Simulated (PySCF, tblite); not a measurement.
# C7H7F: protonation, part 3 of 4

tblite 0.8.0 and PySCF 2.14.0. Atoms count from 0. Earlier steps stand in the parts before.

### 20 Single point (C7H8F+, CC1=CC(=[F+])C=CC1): wB97X-D3(BJ)/def2-TZVP

Geometry: PBE0-D3(BJ)/def2-SVP.

Job settings and geometry (Å):

```
{"job": {"kind": "sp", "xc": "wB97X", "basis": "def2-TZVP", "d3": "d3bj", "grid": 2}, "charge": 1, "multiplicity": 1}
C      2.177688    -0.353997    -0.292971
C      0.730147    -0.091818    -0.107317
C     -0.241673    -1.153644    -0.441489
C     -1.673441    -0.858230    -0.286670
C     -2.099431     0.346199     0.172725
C     -1.113665     1.316358     0.488914
F     -1.524049     2.462754     0.916681
C      0.268021     1.117043     0.363549
H      2.388640    -1.394514    -0.569908
H      2.739170    -0.100545     0.620219
H      2.569859     0.303194    -1.088621
H      0.004205    -2.050082     0.171408
H     -2.393669    -1.640277    -0.544818
H     -3.153432     0.598065     0.305091
H      0.940266     1.934192     0.635108
H     -0.038377    -1.538946    -1.463013
```

The log of the run:

```text
coarse grid: 13648 points
cycle   1  E = -371.3332592198  dE =  2.021e+00  |g| = 6.076e-01  |ddm| = 3.951e+00
cycle   2  E = -371.3593498591  dE = -2.609e-02  |g| = 6.116e-01  |ddm| = 1.029e+00
cycle   3  E = -371.4183085735  dE = -5.896e-02  |g| = 8.594e-02  |ddm| = 4.746e-01
cycle   4  E = -371.4193958987  dE = -1.087e-03  |g| = 3.295e-02  |ddm| = 1.168e-01
cycle   5  E = -371.4196110371  dE = -2.151e-04  |g| = 5.767e-03  |ddm| = 6.301e-02
cycle   6  E = -371.4196211891  dE = -1.015e-05  |g| = 1.676e-03  |ddm| = 1.089e-02
cycle   7  E = -371.4196225392  dE = -1.350e-06  |g| = 6.578e-04  |ddm| = 3.672e-03
final grid: 133040 points
cycle   8  E = -371.3987075232  dE = -6.462e-05  |g| = 5.824e-03  |ddm| = 6.550e-02
cycle   9  E = -371.3987078827  dE = -3.594e-07  |g| = 5.829e-03  |ddm| = 1.122e-02
cycle  10  E = -371.3987122371  dE = -4.354e-06  |g| = 5.560e-04  |ddm| = 4.515e-03
cycle  11  E = -371.3987122988  dE = -6.169e-08  |g| = 1.933e-04  |ddm| = 7.806e-04
cycle  12  E = -371.3987123110  dE = -1.218e-08  |g| = 3.551e-05  |ddm| = 2.837e-04
cycle  13  E = -371.3987123123  dE = -1.347e-09  |g| = 2.358e-05  |ddm| = 9.309e-05
converged SCF energy = -371.3987123123
```

Run time: 25 s. Hardware: 1 thread of Arm Neoverse V2, shared host; peak memory 1.4 GiB.

### 21 Single point (C7H8F+, CC1=CC(=[F+])C=CC1): wB97X-D3(BJ)/def2-TZVP in diethylether

Geometry: PBE0-D3(BJ)/def2-SVP.

Settings changed since step 20:

```diff
@@ -1,2 +1,2 @@
-{"job": {"kind": "sp", "xc": "wB97X", "basis": "def2-TZVP", "d3": "d3bj", "grid": 2}, "charge": 1, "multiplicity": 1}
+{"job": {"kind": "sp", "xc": "wB97X", "basis": "def2-TZVP", "d3": "d3bj", "grid": 2, "solvent": "diethylether"}, "charge": 1, "multiplicity": 1}
 C      2.177688    -0.353997    -0.292971
```

The log of the run:

```text
final grid: 133040 points
cycle   1  E = -371.4648631893  dE = -3.832e-04  |g| = 1.766e-02  |ddm| = 2.093e-01
cycle   2  E = -371.4648833460  dE = -2.016e-05  |g| = 1.714e-02  |ddm| = 6.530e-02
cycle   3  E = -371.4649355696  dE = -5.222e-05  |g| = 1.818e-03  |ddm| = 1.239e-02
cycle   4  E = -371.4649370656  dE = -1.496e-06  |g| = 9.121e-04  |ddm| = 1.048e-02
cycle   5  E = -371.4649373868  dE = -3.212e-07  |g| = 3.243e-04  |ddm| = 2.607e-03
cycle   6  E = -371.4649374406  dE = -5.384e-08  |g| = 1.075e-04  |ddm| = 9.111e-04
cycle   7  E = -371.4649374508  dE = -1.017e-08  |g| = 4.033e-05  |ddm| = 4.062e-04
cycle   8  E = -371.4649374518  dE = -1.052e-09  |g| = 1.110e-05  |ddm| = 1.117e-04
converged SCF energy = -371.4649374518
```

Wall time 24 s (1 thread of Arm Neoverse V2, shared host); peak memory 1.6 GiB.

### 22 Relaxing the molecule with GFN2-xTB

This step treats C₇H₈F+, `CC1=CC=CC(=[F+])C1`.

Job settings and geometry (Å):

```
{"job": {"kind": "relax", "xc": "GFN2-xTB", "basis": "xTB"}, "charge": 1, "multiplicity": 1}
C      2.213100    -0.394600    -0.046000
C      0.706900    -0.124100    -0.050600
C     -0.175700    -1.205700    -0.009400
C     -1.567600    -0.948400     0.002000
C     -2.067100     0.334700     0.052800
C     -1.165800     1.385400     0.015000
F     -1.607400     2.646700     0.026700
C      0.229400     1.181400    -0.005600
H      2.470600    -1.176800    -0.770300
H      2.533800    -0.737700     0.951900
H      2.755800     0.515200    -0.298900
H      0.172500    -2.231800    -0.029800
H     -2.272400    -1.802900     0.049800
H     -3.126400     0.549900     0.057500
H      0.878400     2.053300    -0.025200
H      0.014200     1.227100    -1.029700
```

The log of the run:

```text
step      E/eV     max force
  0    -633.52316    4.285
  1    -633.92699    1.932
  2    -634.09371    1.539
  3    -634.26635    1.059
  4    -634.32896    0.903
  5    -634.41804    0.735
  6    -634.45353    0.740
  7    -634.49818    0.538
  8    -634.52585    0.490
  9    -634.54573    0.410
 10    -634.56731    0.343
 11    -634.59138    0.392
 12    -634.60802    0.333
 13    -634.61682    0.212
 14    -634.62238    0.192
 15    -634.62652    0.169
 16    -634.62988    0.148
 17    -634.63278    0.196
 18    -634.63576    0.191
 19    -634.63922    0.171
 20    -634.64287    0.187
 21    -634.64640    0.163
 22    -634.64999    0.186
 23    -634.65421    0.168
 24    -634.65838    0.166
 25    -634.66157    0.152
 26    -634.66361    0.110
 27    -634.66549    0.105
 28    -634.66740    0.195
 29    -634.67019    0.232
 30    -634.67257    0.177
 31    -634.67408    0.094
 32    -634.67496    0.090
 33    -634.67582    0.123
 34    -634.67692    0.127
 35    -634.67801    0.107
 36    -634.67872    0.084
 37    -634.67914    0.049
 38    -634.67949    0.060
 39    -634.67988    0.047
 40    -634.68028    0.059
 41    -634.68069    0.054
 42    -634.68116    0.057
 43    -634.68167    0.065
 44    -634.68219    0.059
 45    -634.68272    0.063
 46    -634.68330    0.065
 47    -634.68397    0.081
 48    -634.68462    0.082
 49    -634.68504    0.048
 50    -634.68526    0.035
 51    -634.68541    0.035
 52    -634.68554    0.026
 53    -634.68564    0.020
 54    -634.68569    0.016
 55    -634.68572    0.016
 56    -634.68575    0.018
 57    -634.68579    0.019
 58    -634.68584    0.018
 59    -634.68589    0.016
 60    -634.68592    0.017
 61    -634.68594    0.015
 62    -634.68596    0.011
 63    -634.68597    0.009
```

Along the way: (not every step is listed)

```tsv
step	energy from step 0 (eV)	largest force (eV/Å)
0	0.0000	4.2853
1	-0.4038	1.9320
2	-0.5706	1.5390
3	-0.7432	1.0593
4	-0.8058	0.9030
5	-0.8949	0.7348
6	-0.9304	0.7402
7	-0.9750	0.5384
8	-1.0027	0.4899
13	-1.0937	0.2125
18	-1.1126	0.1912
23	-1.1311	0.1684
28	-1.1442	0.1948
33	-1.1527	0.1226
38	-1.1563	0.0601
43	-1.1585	0.0650
48	-1.1615	0.0822
53	-1.1625	0.0197
58	-1.1627	0.0176
59	-1.1627	0.0163
60	-1.1628	0.0172
61	-1.1628	0.0152
62	-1.1628	0.0108
63	-1.1628	0.0092
```

Distances of close pairs at the start and the end, largest changes first:

```tsv
bond	before (Å)	after (Å)	change (Å)
C1–C7	1.391	1.473	+0.082
C0–C1	1.530	1.471	-0.059
C5–C7	1.410	1.469	+0.059
C7–H15	1.047	1.103	+0.055
C3–H12	1.109	1.081	-0.028
C2–C3	1.416	1.390	-0.025
C5–F6	1.336	1.313	-0.024
C3–C4	1.378	1.400	+0.022
```

The next job starts from the end point, and lists it.

### 23 Harmonic vibrations with GFN2-xTB

Job settings and geometry (Å):

```
{"job": {"kind": "ir", "xc": "GFN2-xTB", "basis": "xTB"}, "charge": 1, "multiplicity": 1}
C      2.163497    -0.406472    -0.149937
C      0.713116    -0.167316    -0.099416
C     -0.189375    -1.202752     0.050814
C     -1.558282    -0.968457     0.118014
C     -2.099334     0.320385     0.038720
C     -1.244147     1.373852    -0.112611
F     -1.692358     2.605127    -0.191941
C      0.214043     1.214807    -0.200800
H      2.397298    -1.225532    -0.830589
H      2.514619    -0.737276     0.831310
H      2.726415     0.478123    -0.433764
H      0.174879    -2.217139     0.120566
H     -2.231343    -1.806039     0.236987
H     -3.164910     0.483123     0.095775
H      0.700731     1.852504     0.555778
H      0.567673     1.674919    -1.138655
```

The log of the run:

```text
mode    cm-1     km/mol
  1      70.7      1.77
  2     142.5     17.63
  3     175.2      5.93
  4     288.7      3.65
  5     324.0     16.55
  6     420.1      5.02
  7     443.7     10.42
  8     477.5     14.04
  9     486.1      1.53
 10     500.1      3.58
 11     726.5      5.98
 12     772.4     12.69
 13     811.9     33.78
 14     905.6     17.90
 15     928.4     22.85
 16     935.9     24.61
 17     944.2     16.83
 18     955.9     24.96
 19     998.6     21.85
 20    1036.9      6.63
 21    1084.6      1.01
 22    1129.6     84.70
 23    1178.2      0.12
 24    1236.4     56.96
 25    1247.3     66.47
 26    1290.1     91.18
 27    1341.5      5.72
 28    1358.4    252.39
 29    1369.4     17.42
 30    1404.5     18.54
 31    1437.5    310.16
 32    1460.9    349.23
 33    1496.6      5.33
 34    1594.4    197.90
 35    2843.1     38.17
 36    2897.2     41.31
 37    2971.3     12.77
 38    3019.1     19.74
 39    3067.3      1.29
 40    3086.9      5.11
 41    3101.2      4.01
 42    3109.3     20.11
ZPE 329.390  H(298)-E 352.083  G(298)-E 245.866 kJ/mol  S 356.25 J/(mol K)
```

Which atoms move in the most intense modes:

```tsv
cm⁻¹	km/mol	atoms
1130	84.7	H14 20 %, H15 17 %, H11 16 %, C1 13 %
1236	57.0	H12 20 %, H14 13 %, H15 12 %, H13 12 %
1247	66.5	H14 23 %, H15 23 %
1290	91.2	C5 24 %, C1 19 %, H14 14 %, H15 14 %
1358	252.4	H8 37 %, H9 36 %, C0 11 %
1438	310.2	H10 27 %, H8 15 %, C2 13 %
1461	349.2	H8 18 %, C1 16 %, C2 15 %, H10 11 %
1594	197.9	C5 32 %, C4 26 %, C2 19 %, C1 13 %
```

### 24 Geometry optimisation at PBE0-D3(BJ)/def2-SVP

This step treats C7H8F+, `CC1=CC=CC(=[F+])C1`.

Settings changed since step 23:

```diff
@@ -1,2 +1,2 @@
-{"job": {"kind": "ir", "xc": "GFN2-xTB", "basis": "xTB"}, "charge": 1, "multiplicity": 1}
+{"job": {"xc": "PBE0", "basis": "def2-SVP", "d3": "d3bj", "grid": 1, "kind": "geom"}, "charge": 1, "multiplicity": 1}
 C      2.163497    -0.406472    -0.149937
```

The log of the run:

```text
step   0  E = -370.43519126  max force = 0.017091
step   1  E = -370.43596863  max force = 0.006263
step   2  E = -370.43671743  max force = 0.001573
step   3  E = -370.43675632  max force = 0.005073
step   4  E = -370.43690567  max force = 0.001311
step   5  E = -370.43693733  max force = 0.001197
step   6  E = -370.43697357  max force = 0.000769
step   7  E = -370.43703709  max force = 0.001281
step   8  E = -370.43711417  max force = 0.001058
step   9  E = -370.43717510  max force = 0.001012
step  10  E = -370.43720024  max force = 0.000944
step  11  E = -370.43723609  max force = 0.000687
step  12  E = -370.43727690  max force = 0.000732
step  13  E = -370.43732960  max force = 0.000743
step  14  E = -370.43735511  max force = 0.000523
step  15  E = -370.43736785  max force = 0.000181
optimisation converged
```

It took 2.3 min on 1 thread of Arm Neoverse V2, shared host; peak memory 0.7 GiB.

Along the way:

```tsv
step	energy from step 0 (eV)	largest force component (eV/Å)
0	0.0000	0.8789
1	-0.0212	0.3221
2	-0.0415	0.0809
3	-0.0426	0.2609
4	-0.0467	0.0674
5	-0.0475	0.0616
6	-0.0485	0.0395
7	-0.0502	0.0659
8	-0.0523	0.0544
9	-0.0540	0.0520
10	-0.0547	0.0485
11	-0.0556	0.0353
12	-0.0568	0.0376
13	-0.0582	0.0382
14	-0.0589	0.0269
15	-0.0592	0.0093
```

Close pairs (by a distance rule), those that changed most:

```tsv
bond	before (Å)	after (Å)	change (Å)
C5–F6	1.313	1.293	-0.020
C2–C3	1.390	1.408	+0.018
C0–H10	1.086	1.102	+0.015
C3–H12	1.081	1.095	+0.014
C4–H13	1.079	1.091	+0.012
C2–H11	1.080	1.092	+0.011
C0–H9	1.093	1.105	+0.011
C1–C7	1.473	1.483	+0.010
```

The final coordinates are the input of the step that follows.

```tsv
at the end point	value
point group (found at 0.08 Å tolerance)	C1
rotational constants (GHz, main isotopes)	3.611, 1.716, 1.180
```

### 25 Harmonic vibrations (C7H8F+, CC1=CC=CC(=[F+])C1): PBE0-D3(BJ)/def2-SVP

Job settings and geometry (Å):

```
{"job": {"xc": "PBE0", "basis": "def2-SVP", "d3": "d3bj", "grid": 2, "kind": "hessian"}, "charge": 1, "multiplicity": 1}
C      2.202852    -0.311295    -0.018519
C      0.730804    -0.160325    -0.064111
C     -0.131333    -1.233800    -0.074655
C     -1.525369    -1.033338    -0.092585
C     -2.133427     0.230434    -0.101032
C     -1.303133     1.319782    -0.094904
F     -1.777273     2.522871    -0.102422
C      0.161485     1.208489    -0.087813
H      2.512225    -1.351637    -0.176312
H      2.580206     0.013746     0.967692
H      2.695510     0.332292    -0.764655
H      0.260573    -2.252489    -0.066382
H     -2.174892    -1.914680    -0.099061
H     -3.217576     0.353986    -0.112196
H      0.560030     1.809845     0.755368
H      0.550073     1.757999    -0.971717
```

The log of the run:

```text
coarse grid: 13648 points
cycle   1  E = -370.3235122590  dE =  1.469e+00  |g| = 5.333e-01  |ddm| = 4.504e+00
cycle   2  E = -370.2591036960  dE =  6.441e-02  |g| = 7.859e-01  |ddm| = 1.214e+00
cycle   3  E = -370.3835573463  dE = -1.245e-01  |g| = 8.132e-02  |ddm| = 7.266e-01
cycle   4  E = -370.3848281439  dE = -1.271e-03  |g| = 4.543e-02  |ddm| = 1.270e-01
cycle   5  E = -370.3853591434  dE = -5.310e-04  |g| = 1.202e-02  |ddm| = 5.704e-02
cycle   6  E = -370.3853891740  dE = -3.003e-05  |g| = 3.508e-03  |ddm| = 1.648e-02
cycle   7  E = -370.3853919515  dE = -2.778e-06  |g| = 7.407e-04  |ddm| = 4.090e-03
final grid: 133040 points
cycle   8  E = -370.4373116880  dE = -3.250e-05  |g| = 6.402e-03  |ddm| = 4.237e-02
cycle   9  E = -370.4373088250  dE =  2.863e-06  |g| = 7.624e-03  |ddm| = 1.509e-02
cycle  10  E = -370.4373223469  dE = -1.352e-05  |g| = 1.479e-03  |ddm| = 8.826e-03
cycle  11  E = -370.4373227594  dE = -4.125e-07  |g| = 1.677e-04  |ddm| = 1.709e-03
cycle  12  E = -370.4373227637  dE = -4.374e-09  |g| = 1.035e-04  |ddm| = 2.907e-04
cycle  13  E = -370.4373227666  dE = -2.866e-09  |g| = 2.227e-05  |ddm| = 1.258e-04
cycle  14  E = -370.4373227667  dE = -1.296e-10  |g| = 2.892e-06  |ddm| = 2.876e-05
cycle  15  E = -370.4373227667  dE =  1.137e-12  |g| = 1.090e-06  |ddm| = 4.139e-06
converged SCF energy = -370.4373227667

mode    cm-1
  1      47.8
  2     129.2
  3     196.2
  4     302.4
  5     319.8
  6     449.5
  7     453.8
  8     508.6
  9     514.6
 10     541.5
 11     744.6
 12     821.7
 13     836.2
 14     922.1
 15     935.2
 16     936.9
 17     999.5
 18    1024.3
 19    1060.8
 20    1084.2
 21    1155.5
 22    1166.7
 23    1197.0
 24    1278.2
 25    1298.0
 26    1355.2
 27    1375.5
 28    1408.8
 29    1438.9
 30    1448.2
 31    1491.1
 32    1551.1
 33    1597.4
 34    1705.4
 35    3021.5
 36    3051.8
 37    3058.7
 38    3133.6
 39    3199.3
 40    3219.7
 41    3240.8
 42    3252.4
ZPE 343.768  H(298)-E 365.993  G(298)-E 260.351 kJ/mol  S 354.33 J/(mol K)
```

It took 10 min on 1 thread of Arm Neoverse V2, shared host; peak memory 2.2 GiB.

Zero-point energy 343.77 kJ/mol (xTB gave 329.39).

### 26 Single point (C7H8F+, CC1=CC=CC(=[F+])C1): wB97X-D3(BJ)/def2-TZVP

Geometry: PBE0-D3(BJ)/def2-SVP.

Settings changed since step 25:

```diff
@@ -1,2 +1,2 @@
-{"job": {"xc": "PBE0", "basis": "def2-SVP", "d3": "d3bj", "grid": 2, "kind": "hessian"}, "charge": 1, "multiplicity": 1}
+{"job": {"kind": "sp", "xc": "wB97X", "basis": "def2-TZVP", "d3": "d3bj", "grid": 2}, "charge": 1, "multiplicity": 1}
 C      2.202852    -0.311295    -0.018519
```

The log of the run:

```text
coarse grid: 13648 points
cycle   1  E = -371.3243828579  dE =  2.019e+00  |g| = 6.182e-01  |ddm| = 3.625e+00
cycle   2  E = -371.3481601446  dE = -2.378e-02  |g| = 6.370e-01  |ddm| = 1.069e+00
cycle   3  E = -371.4143434799  dE = -6.618e-02  |g| = 7.742e-02  |ddm| = 4.007e-01
cycle   4  E = -371.4153375094  dE = -9.940e-04  |g| = 3.182e-02  |ddm| = 1.215e-01
cycle   5  E = -371.4155445763  dE = -2.071e-04  |g| = 7.552e-03  |ddm| = 5.784e-02
cycle   6  E = -371.4155619248  dE = -1.735e-05  |g| = 2.343e-03  |ddm| = 1.218e-02
cycle   7  E = -371.4155657509  dE = -3.826e-06  |g| = 1.462e-03  |ddm| = 4.528e-03
final grid: 133040 points
cycle   8  E = -371.3946324289  dE = -6.895e-05  |g| = 6.242e-03  |ddm| = 6.809e-02
cycle   9  E = -371.3946329093  dE = -4.804e-07  |g| = 6.313e-03  |ddm| = 1.195e-02
cycle  10  E = -371.3946381548  dE = -5.245e-06  |g| = 5.726e-04  |ddm| = 4.624e-03
cycle  11  E = -371.3946382485  dE = -9.372e-08  |g| = 2.205e-04  |ddm| = 8.288e-04
cycle  12  E = -371.3946382739  dE = -2.539e-08  |g| = 7.286e-05  |ddm| = 3.174e-04
cycle  13  E = -371.3946382808  dE = -6.960e-09  |g| = 3.680e-05  |ddm| = 2.013e-04
converged SCF energy = -371.3946382808
```

Run time: 25 s. Hardware: 1 thread of Arm Neoverse V2, shared host; peak memory 1.4 GiB.

### 27 Single point (C₇H₈F+, CC1=CC=CC(=[F+])C1): wB97X-D3(BJ)/def2-TZVP in diethylether

Geometry: PBE0-D3(BJ)/def2-SVP.

Settings changed since step 26:

```diff
@@ -1,2 +1,2 @@
-{"job": {"kind": "sp", "xc": "wB97X", "basis": "def2-TZVP", "d3": "d3bj", "grid": 2}, "charge": 1, "multiplicity": 1}
+{"job": {"kind": "sp", "xc": "wB97X", "basis": "def2-TZVP", "d3": "d3bj", "grid": 2, "solvent": "diethylether"}, "charge": 1, "multiplicity": 1}
 C      2.202852    -0.311295    -0.018519
```

The log of the run:

```text
final grid: 133040 points
cycle   1  E = -371.4613798867  dE = -3.655e-04  |g| = 1.573e-02  |ddm| = 2.261e-01
cycle   2  E = -371.4613964520  dE = -1.657e-05  |g| = 1.561e-02  |ddm| = 5.590e-02
cycle   3  E = -371.4614353897  dE = -3.894e-05  |g| = 1.686e-03  |ddm| = 1.017e-02
cycle   4  E = -371.4614364795  dE = -1.090e-06  |g| = 7.466e-04  |ddm| = 8.462e-03
cycle   5  E = -371.4614366998  dE = -2.203e-07  |g| = 2.500e-04  |ddm| = 2.171e-03
cycle   6  E = -371.4614367381  dE = -3.836e-08  |g| = 1.126e-04  |ddm| = 6.003e-04
cycle   7  E = -371.4614367500  dE = -1.184e-08  |g| = 4.887e-05  |ddm| = 3.050e-04
cycle   8  E = -371.4614367532  dE = -3.287e-09  |g| = 2.108e-05  |ddm| = 1.625e-04
converged SCF energy = -371.4614367532
```

It took 24 s on 1 thread of Arm Neoverse V2, shared host; peak memory 1.6 GiB.

### 28 Geometry optimisation with GFN2-xTB

This step treats C7H8F+, `CC1=CC(F)=CC[CH+]1`.

Job settings and geometry (Å):

```
{"job": {"kind": "relax", "xc": "GFN2-xTB", "basis": "xTB"}, "charge": 1, "multiplicity": 1}
C      2.213100    -0.394600    -0.046000
C      0.706900    -0.124100    -0.050600
C     -0.175700    -1.205700    -0.009400
C     -1.567600    -0.948400     0.002000
C     -2.067100     0.334700     0.052800
C     -1.165800     1.385400     0.015000
F     -1.607400     2.646700     0.026700
C      0.229400     1.181400    -0.005600
H      2.470600    -1.176800    -0.770300
H      2.533800    -0.737700     0.951900
H      2.755800     0.515200    -0.298900
H      0.172500    -2.231800    -0.029800
H     -2.272400    -1.802900     0.049800
H     -3.126400     0.549900     0.057500
H      0.878400     2.053300    -0.025200
H     -1.466500    -0.906500    -1.009700
```

The log of the run:

```text
step      E/eV     max force
  0    -633.42337    4.422
  1    -633.75816    1.904
  2    -633.84933    1.332
  3    -633.96373    0.991
  4    -634.01343    0.937
  5    -634.05691    0.717
  6    -634.09124    0.572
  7    -634.11260    0.547
  8    -634.13770    0.502
  9    -634.16381    0.447
 10    -634.18301    0.336
 11    -634.19805    0.275
 12    -634.21213    0.267
 13    -634.22666    0.272
 14    -634.23684    0.271
 15    -634.24378    0.236
 16    -634.25066    0.219
 17    -634.25995    0.249
 18    -634.27291    0.275
 19    -634.28537    0.266
 20    -634.29426    0.174
 21    -634.29954    0.353
 22    -634.30509    0.224
 23    -634.30880    0.151
 24    -634.31190    0.103
 25    -634.31353    0.123
 26    -634.31579    0.108
 27    -634.31750    0.085
 28    -634.31906    0.081
 29    -634.32047    0.098
 30    -634.32186    0.089
 31    -634.32302    0.103
 32    -634.32396    0.078
 33    -634.32476    0.068
 34    -634.32538    0.071
 35    -634.32590    0.066
 36    -634.32642    0.063
 37    -634.32699    0.051
 38    -634.32739    0.044
 39    -634.32764    0.035
 40    -634.32775    0.027
 41    -634.32782    0.021
 42    -634.32786    0.013
 43    -634.32789    0.016
 44    -634.32792    0.017
 45    -634.32795    0.015
 46    -634.32797    0.015
 47    -634.32799    0.011
 48    -634.32800    0.010
```

The steps of the relaxation: (not every step is listed)

```tsv
step	energy from step 0 (eV)	largest force (eV/Å)
0	0.0000	4.4221
1	-0.3348	1.9041
2	-0.4260	1.3322
3	-0.5404	0.9909
4	-0.5901	0.9370
5	-0.6335	0.7172
6	-0.6679	0.5718
7	-0.6892	0.5469
8	-0.7143	0.5019
11	-0.7747	0.2754
14	-0.8135	0.2705
17	-0.8366	0.2490
20	-0.8709	0.1742
23	-0.8854	0.1515
26	-0.8924	0.1085
29	-0.8971	0.0975
32	-0.9006	0.0785
35	-0.9025	0.0659
38	-0.9040	0.0441
41	-0.9044	0.0208
43	-0.9045	0.0158
44	-0.9045	0.0175
45	-0.9046	0.0153
46	-0.9046	0.0149
47	-0.9046	0.0110
48	-0.9046	0.0096
```

Distances of close pairs at the start and the end, largest changes first:

```tsv
bond	before (Å)	after (Å)	change (Å)
C3–H15	1.018	1.105	+0.087
C3–C4	1.378	1.454	+0.076
C0–C1	1.530	1.487	-0.043
C2–C3	1.416	1.454	+0.039
C5–F6	1.336	1.322	-0.015
C1–C2	1.397	1.382	-0.015
C4–C5	1.385	1.372	-0.013
C0–H9	1.103	1.091	-0.012
```

The final coordinates are the input of the step that follows.

(Part 3 of 4 ends here.)
